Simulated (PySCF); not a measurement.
# C2H10OSi2: core binding energies at several levels of theory, part 3 of 4

PySCF 2.14.0. Atoms count from 0.

**8. X-ray photoelectron lines: SCAN, X2C**

What the job is given:

```
{"job": {"kind": "xps", "basis": "pcX-1"}, "charge": 0, "multiplicity": 1}
C     -2.461336     0.985200    -0.109902
C     -1.610493    -0.243056     0.106316
O     -0.249831     0.099372    -0.029511
Si     0.996893    -0.993199     0.167276
Si     2.971268     0.216373    -0.160724
H     -3.529920     0.741788    -0.010136
H     -2.208580     1.761494     0.627414
H     -2.289007     1.399349    -1.114377
H     -1.800231    -0.665865     1.112701
H     -1.882222    -1.029425    -0.625247
H      0.876042    -2.119812    -0.817035
H      0.954475    -1.602105     1.538603
H      3.066870     1.327772     0.834350
H      4.150558    -0.688646     0.013267
H      3.006006     0.792880    -1.539357
```

With the program's defaults for keys left out, this is: delta-SCF UKS SCAN, pcX-1 on the ionised atom, pcseg-1 elsewhere, spin-free X2C.

Output:

```text
ground state, core basis on atom 0 (C), 138 functions
  cycle   1  E = -737.40980096  |g| = 6.61e-01
  cycle   2  E = -737.11841167  |g| = 1.36e+00
  cycle   3  E = -737.49710687  |g| = 1.39e-01
  cycle   4  E = -737.50076735  |g| = 5.94e-02
  cycle   5  E = -737.50158312  |g| = 8.69e-03
  cycle   6  E = -737.50160249  |g| = 2.99e-03
  cycle   7  E = -737.50160391  |g| = 7.45e-04
  cycle   8  E = -737.50160433  |g| = 1.43e-04
  E(ground) = -737.57304328 Eh
hole in C 1s of atom 0
  cycle   1  E = -726.26745348  |g| = 1.50e+00
  cycle   2  E = -725.77091611  |g| = 1.68e+00
  cycle   3  E = -726.78025009  |g| = 3.17e-01
  cycle   4  E = -726.80846333  |g| = 1.63e-01
  cycle   5  E = -726.81789284  |g| = 5.25e-02
  cycle   6  E = -726.81893182  |g| = 7.71e-03
  cycle   7  E = -726.81897080  |g| = 3.10e-03
  cycle   8  E = -726.81897973  |g| = 1.31e-03
  cycle   9  E = -726.81898090  |g| = 6.77e-04
  cycle  10  E = -726.81898160  |g| = 2.16e-04
  E(ion) = -726.88987593 Eh   <S^2> = 0.7673   hole on atom = 1.000   binding energy = 290.704 eV
ground state, core basis on atom 1 (C), 138 functions
  cycle   1  E = -737.50129262  |g| = 4.59e-02
  cycle   2  E = -737.50099485  |g| = 5.62e-02
  cycle   3  E = -737.50175794  |g| = 2.75e-03
  cycle   4  E = -737.50175968  |g| = 1.81e-03
  cycle   5  E = -737.50176150  |g| = 4.03e-04
  E(ground) = -737.57276386 Eh
hole in C 1s of atom 1
  cycle   1  E = -726.20543569  |g| = 1.50e+00
  cycle   2  E = -724.13187189  |g| = 2.41e+00
  cycle   3  E = -726.55901955  |g| = 6.63e-01
  cycle   4  E = -726.68609411  |g| = 4.53e-01
  cycle   5  E = -726.75756187  |g| = 1.13e-01
  cycle   6  E = -726.76254966  |g| = 2.43e-02
  cycle   7  E = -726.76295836  |g| = 5.64e-03
  cycle   8  E = -726.76298761  |g| = 2.61e-03
  cycle   9  E = -726.76299529  |g| = 1.43e-03
  cycle  10  E = -726.76299753  |g| = 5.68e-04
  cycle  11  E = -726.76299729  |g| = 1.73e-04
  E(ion) = -726.83329803 Eh   <S^2> = 0.7730   hole on atom = 1.000   binding energy = 292.236 eV
ground state, core basis on atom 2 (O), 138 functions
  cycle   1  E = -737.50403144  |g| = 3.92e-02
  cycle   2  E = -737.50376446  |g| = 4.69e-02
  cycle   3  E = -737.50431787  |g| = 7.49e-03
  cycle   4  E = -737.50432220  |g| = 6.71e-03
  cycle   5  E = -737.50432860  |g| = 4.55e-04
  E(ground) = -737.57316831 Eh
hole in O 1s of atom 2
  cycle   1  E = -716.91123029  |g| = 2.23e+00
  cycle   2  E = -716.29247234  |g| = 2.26e+00
  cycle   3  E = -717.66313651  |g| = 4.52e-01
  cycle   4  E = -717.72683573  |g| = 1.30e-01
  cycle   5  E = -717.73566215  |g| = 4.11e-02
  cycle   6  E = -717.73647946  |g| = 8.36e-03
  cycle   7  E = -717.73650929  |g| = 2.59e-03
  cycle   8  E = -717.73651560  |g| = 6.21e-04
  cycle   9  E = -717.73651491  |g| = 2.28e-04
  E(ion) = -717.80661068 Eh   <S^2> = 0.7615   hole on atom = 1.000   binding energy = 537.875 eV
ground state, core basis on atom 3 (Si), 150 functions
  cycle   1  E = -737.59970558  |g| = 1.82e-01
  cycle   2  E = -737.59976071  |g| = 3.70e-02
  cycle   3  E = -737.59966287  |g| = 3.50e-02
  cycle   4  E = -737.59982910  |g| = 1.38e-02
  cycle   5  E = -737.59986421  |g| = 8.07e-04
  cycle   6  E = -737.59986546  |g| = 1.01e-04
  E(ground) = -737.62912070 Eh
hole in Si 1s of atom 3
  cycle   1  E = -668.65884641  |g| = 4.35e+00
  cycle   2  E = -668.66069009  |g| = 2.16e+00
  cycle   3  E = -669.29011551  |g| = 8.34e-01
  cycle   4  E = -669.65327450  |g| = 3.92e-01
  cycle   5  E = -669.70027757  |g| = 2.12e-01
  cycle   6  E = -669.72043732  |g| = 3.20e-02
  cycle   7  E = -669.72076692  |g| = 1.58e-02
  cycle   8  E = -669.72090098  |g| = 2.63e-03
  cycle   9  E = -669.72090410  |g| = 6.86e-04
  cycle  10  E = -669.72090565  |g| = 1.93e-04
  E(ion) = -669.75820240 Eh   <S^2> = 0.7522   hole on atom = 1.000   binding energy = 1846.862 eV
hole in Si 2p of atom 3
  cycle   1  E = -733.31589250  |g| = 1.23e+00
  cycle   2  E = -733.11889630  |g| = 1.13e+00
  cycle   3  E = -733.58682899  |g| = 3.11e-01
  cycle   4  E = -733.63113202  |g| = 1.68e-01
  cycle   5  E = -733.64034611  |g| = 6.51e-02
  cycle   6  E = -733.64247525  |g| = 1.13e-02
  cycle   7  E = -733.64253550  |g| = 3.47e-03
  cycle   8  E = -733.64254015  |g| = 5.58e-04
  cycle   9  E = -733.64254171  |g| = 2.14e-04
  E(ion) = -733.68309178 Eh   <S^2> = 0.7514   hole on atom = 1.002   binding energy = 107.377 eV
  2p3/2 = 107.126 eV   2p1/2 = 107.748 eV
ground state, core basis on atom 4 (Si), 150 functions
  cycle   1  E = -737.59713692  |g| = 1.81e-01
  cycle   2  E = -737.59720237  |g| = 3.88e-02
  cycle   3  E = -737.59714758  |g| = 4.08e-02
  cycle   4  E = -737.59751361  |g| = 1.27e-02
  cycle   5  E = -737.59754327  |g| = 2.57e-03
  cycle   6  E = -737.59754663  |g| = 3.01e-04
  E(ground) = -737.62698978 Eh
hole in Si 1s of atom 4
  cycle   1  E = -668.67882722  |g| = 4.35e+00
  cycle   2  E = -668.97785200  |g| = 2.01e+00
  cycle   3  E = -669.54418692  |g| = 5.63e-01
  cycle   4  E = -669.71645475  |g| = 2.04e-01
  cycle   5  E = -669.73827161  |g| = 1.00e-01
  cycle   6  E = -669.74192605  |g| = 2.90e-02
  cycle   7  E = -669.74224418  |g| = 9.66e-03
  cycle   8  E = -669.74228560  |g| = 3.22e-03
  cycle   9  E = -669.74229127  |g| = 5.04e-04
  cycle  10  E = -669.74229139  |g| = 1.39e-04
  E(ion) = -669.77980053 Eh   <S^2> = 0.7524   hole on atom = 1.000   binding energy = 1846.216 eV
hole in Si 2p of atom 4
  cycle   1  E = -733.33308736  |g| = 1.22e+00
  cycle   2  E = -733.31435540  |g| = 9.79e-01
  cycle   3  E = -733.64352430  |g| = 1.48e-01
  cycle   4  E = -733.65691954  |g| = 6.96e-02
  cycle   5  E = -733.65874245  |g| = 4.18e-02
  cycle   6  E = -733.65949093  |g| = 6.64e-03
  cycle   7  E = -733.65950716  |g| = 3.13e-03
  cycle   8  E = -733.65951029  |g| = 4.13e-04
  E(ion) = -733.70058548 Eh   <S^2> = 0.7519   hole on atom = 1.002   binding energy = 106.843 eV
  2p3/2 = 106.633 eV   2p1/2 = 107.253 eV
```

It took 37 s on 1 thread of Arm Neoverse V2, shared host; peak memory 0.57 GiB.

The holes in one table. −ε is the ground-state orbital energy:

```
       hole  stands for                   environment  ΔSCF (eV; 2p as the shell's mean)  −ε (eV)   ⟨S²⟩
  C1s on C0          C0                 methyl carbon                             290.70    273.3  0.767
  C1s on C1          C1           sp3 CH2 bonded to O                             292.24    275.0  0.773
  O1s on O2          O2        oxygen bonded to C, Si                             537.88    516.3  0.761
Si1s on Si3         Si3  silicon bonded to O, Si, 2 H                            1846.86   1793.8  0.752
Si2p on Si3         Si3  silicon bonded to O, Si, 2 H                             107.33     96.6  0.751
Si1s on Si4         Si4     silicon bonded to Si, 3 H                            1846.22   1793.2  0.752
Si2p on Si4         Si4     silicon bonded to Si, 3 H                             106.84     96.1  0.752
```

With the spin-orbit splitting: Si3 2p3/2 107.13, 2p1/2 107.75 eV; Si4 2p3/2 106.63, 2p1/2 107.25 eV. The table gives each 2p level as the mean over the whole 2p shell (two parts 2p3/2, one part 2p1/2), which differs a little from the single hole in the log.

**9. Core holes by ΔSCF: SCAN, X2C**

The job, as its differences from that of step 8:

```diff
@@ -1,2 +1,2 @@
-{"job": {"kind": "xps", "basis": "pcX-1"}, "charge": 0, "multiplicity": 1}
+{"job": {"kind": "xps", "basis": "def2-TZVP"}, "charge": 0, "multiplicity": 1}
 C     -2.461336     0.985200    -0.109902
```

Method: delta-SCF UKS SCAN, def2-TZVP on the ionised atom, pcseg-1 elsewhere, spin-free X2C.

Output:

```text
ground state, core basis on atom 0 (C), 145 functions
  cycle   1  E = -737.42599580  |g| = 6.66e-01
  cycle   2  E = -737.12710413  |g| = 1.37e+00
  cycle   3  E = -737.51516939  |g| = 1.45e-01
  cycle   4  E = -737.51920680  |g| = 5.96e-02
  cycle   5  E = -737.52003559  |g| = 9.41e-03
  cycle   6  E = -737.52005702  |g| = 3.29e-03
  cycle   7  E = -737.52005975  |g| = 7.91e-04
  cycle   8  E = -737.52005922  |g| = 1.71e-04
  E(ground) = -737.59201059 Eh
hole in C 1s of atom 0
  cycle   1  E = -726.28464026  |g| = 1.46e+00
  cycle   2  E = -725.81081298  |g| = 1.56e+00
  cycle   3  E = -726.77017874  |g| = 3.54e-01
  cycle   4  E = -726.81154160  |g| = 1.73e-01
  cycle   5  E = -726.82287294  |g| = 3.89e-02
  cycle   6  E = -726.82345984  |g| = 8.76e-03
  cycle   7  E = -726.82351102  |g| = 3.07e-03
  cycle   8  E = -726.82351815  |g| = 1.52e-03
  cycle   9  E = -726.82352079  |g| = 6.45e-04
  cycle  10  E = -726.82352209  |g| = 2.59e-04
  E(ion) = -726.89448606 Eh   <S^2> = 0.7663   hole on atom = 1.000   binding energy = 291.094 eV
ground state, core basis on atom 1 (C), 145 functions
  cycle   1  E = -737.52249583  |g| = 2.14e-02
  cycle   2  E = -737.52246965  |g| = 2.26e-02
  cycle   3  E = -737.52259588  |g| = 3.88e-03
  cycle   4  E = -737.52259797  |g| = 2.43e-03
  cycle   5  E = -737.52260058  |g| = 5.54e-04
  cycle   6  E = -737.52260041  |g| = 5.08e-05
  E(ground) = -737.59403788 Eh
hole in C 1s of atom 1
  cycle   1  E = -726.22618589  |g| = 1.47e+00
  cycle   2  E = -724.18063684  |g| = 2.28e+00
  cycle   3  E = -726.54406339  |g| = 6.91e-01
  cycle   4  E = -726.69393916  |g| = 4.52e-01
  cycle   5  E = -726.76548055  |g| = 1.11e-01
  cycle   6  E = -726.77026789  |g| = 2.75e-02
  cycle   7  E = -726.77079471  |g| = 5.83e-03
  cycle   8  E = -726.77082605  |g| = 2.97e-03
  cycle   9  E = -726.77083476  |g| = 1.53e-03
  cycle  10  E = -726.77083728  |g| = 6.42e-04
  cycle  11  E = -726.77083698  |g| = 1.66e-04
  E(ion) = -726.84120537 Eh   <S^2> = 0.7722   hole on atom = 1.000   binding energy = 292.599 eV
ground state, core basis on atom 2 (O), 145 functions
  cycle   1  E = -737.54884416  |g| = 5.03e-02
  cycle   2  E = -737.54763651  |g| = 9.41e-02
  cycle   3  E = -737.54928834  |g| = 8.77e-03
  cycle   4  E = -737.54930336  |g| = 2.42e-03
  cycle   5  E = -737.54930326  |g| = 5.95e-04
  cycle   6  E = -737.54930290  |g| = 1.02e-04
  E(ground) = -737.61885189 Eh
hole in O 1s of atom 2
  cycle   1  E = -716.94978097  |g| = 2.14e+00
  cycle   2  E = -716.36461728  |g| = 2.04e+00
  cycle   3  E = -717.65576053  |g| = 5.18e-01
  cycle   4  E = -717.75073561  |g| = 1.23e-01
  cycle   5  E = -717.75855474  |g| = 4.54e-02
  cycle   6  E = -717.75956452  |g| = 6.24e-03
  cycle   7  E = -717.75958356  |g| = 2.52e-03
  cycle   8  E = -717.75958692  |g| = 5.89e-04
  cycle   9  E = -717.75958844  |g| = 2.47e-04
  E(ion) = -717.83037299 Eh   <S^2> = 0.7613   hole on atom = 1.000   binding energy = 538.472 eV
ground state, core basis on atom 3 (Si), 147 functions
  cycle   1  E = -737.54935845  |g| = 9.87e-02
  cycle   2  E = -737.54539727  |g| = 1.73e-01
  cycle   3  E = -737.55084886  |g| = 1.80e-02
  cycle   4  E = -737.55091023  |g| = 2.47e-03
  cycle   5  E = -737.55091339  |g| = 7.30e-04
  cycle   6  E = -737.55091395  |g| = 2.43e-04
  E(ground) = -737.58097896 Eh
hole in Si 1s of atom 3
  cycle   1  E = -668.59116334  |g| = 2.95e+00
  cycle   2  E = -668.43477758  |g| = 1.82e+00
  cycle   3  E = -669.15131168  |g| = 7.53e-01
  cycle   4  E = -669.49770182  |g| = 2.96e-01
  cycle   5  E = -669.51659538  |g| = 1.93e-01
  cycle   6  E = -669.53408479  |g| = 2.16e-02
  cycle   7  E = -669.53426636  |g| = 9.64e-03
  cycle   8  E = -669.53431775  |g| = 1.50e-03
  cycle   9  E = -669.53431880  |g| = 5.66e-04
  cycle  10  E = -669.53431941  |g| = 2.10e-04
  E(ion) = -669.57202142 Eh   <S^2> = 0.7520   hole on atom = 1.000   binding energy = 1850.618 eV
hole in Si 2p of atom 3
  cycle   1  E = -733.26701874  |g| = 1.18e+00
  cycle   2  E = -732.99708514  |g| = 1.12e+00
  cycle   3  E = -733.51602551  |g| = 3.54e-01
  cycle   4  E = -733.57777338  |g| = 1.77e-01
  cycle   5  E = -733.58820467  |g| = 6.72e-02
  cycle   6  E = -733.59047810  |g| = 1.30e-02
  cycle   7  E = -733.59056712  |g| = 2.46e-03
  cycle   8  E = -733.59056894  |g| = 6.81e-04
  cycle   9  E = -733.59056943  |g| = 2.31e-04
  E(ion) = -733.63302744 Eh   <S^2> = 0.7513   hole on atom = 1.003   binding energy = 107.429 eV
  2p3/2 = 107.186 eV   2p1/2 = 107.798 eV
ground state, core basis on atom 4 (Si), 147 functions
  cycle   1  E = -737.54242995  |g| = 4.12e-02
  cycle   2  E = -737.54250072  |g| = 2.27e-02
  cycle   3  E = -737.54257588  |g| = 7.03e-03
  cycle   4  E = -737.54258916  |g| = 2.28e-03
  cycle   5  E = -737.54258977  |g| = 4.26e-04
  E(ground) = -737.57282268 Eh
hole in Si 1s of atom 4
  cycle   1  E = -668.60333698  |g| = 2.95e+00
  cycle   2  E = -667.17151503  |g| = 2.01e+00
  cycle   3  E = -665.84001121  |g| = 2.04e+00
  cycle   4  E = -669.45233768  |g| = 3.38e-01
  cycle   5  E = -669.51898163  |g| = 2.05e-01
  cycle   6  E = -669.54521330  |g| = 5.00e-02
  cycle   7  E = -669.54601849  |g| = 3.71e-02
  cycle   8  E = -669.54657600  |g| = 6.23e-03
  cycle   9  E = -669.54659326  |g| = 1.62e-03
  cycle  10  E = -669.54659453  |g| = 5.42e-04
  cycle  11  E = -669.54659490  |g| = 1.37e-04
  E(ion) = -669.58453354 Eh   <S^2> = 0.7523   hole on atom = 1.000   binding energy = 1850.056 eV
hole in Si 2p of atom 4
  cycle   1  E = -733.27604197  |g| = 1.18e+00
  cycle   2  E = -733.21568659  |g| = 9.24e-01
  cycle   3  E = -733.57134082  |g| = 1.91e-01
  cycle   4  E = -733.59561752  |g| = 8.58e-02
  cycle   5  E = -733.59768795  |g| = 5.22e-02
  cycle   6  E = -733.59890115  |g| = 7.42e-03
  cycle   7  E = -733.59892656  |g| = 2.49e-03
  cycle   8  E = -733.59892960  |g| = 6.55e-04
  cycle   9  E = -733.59892937  |g| = 1.99e-04
  E(ion) = -733.64124481 Eh   <S^2> = 0.7524   hole on atom = 1.003   binding energy = 106.984 eV
  2p3/2 = 106.785 eV   2p1/2 = 107.396 eV
```

It took 42 s on 1 thread of Arm Neoverse V2, shared host; peak memory 0.57 GiB.

Binding energies by hole, beside the orbital energy of the ground state; the difference holds orbital relaxation and, for a density functional, its self-interaction error:

```
       hole  stands for                   environment  ΔSCF (eV; 2p as the shell's mean)  −ε (eV)   ⟨S²⟩
  C1s on C0          C0                 methyl carbon                             291.09    273.4  0.766
  C1s on C1          C1           sp3 CH2 bonded to O                             292.60    275.0  0.772
  O1s on O2          O2        oxygen bonded to C, Si                             538.47    516.5  0.761
Si1s on Si3         Si3  silicon bonded to O, Si, 2 H                            1850.62   1794.7  0.752
Si2p on Si3         Si3  silicon bonded to O, Si, 2 H                             107.39     96.6  0.751
Si1s on Si4         Si4     silicon bonded to Si, 3 H                            1850.06   1794.2  0.752
Si2p on Si4         Si4     silicon bonded to Si, 3 H                             106.99     96.2  0.752
```

With the spin-orbit splitting: Si3 2p3/2 107.19, 2p1/2 107.80 eV; Si4 2p3/2 106.79, 2p1/2 107.40 eV. The table gives each 2p level as the mean over the whole 2p shell (two parts 2p3/2, one part 2p1/2), which differs a little from the single hole in the log.

(Continued in part 4 of 4.)
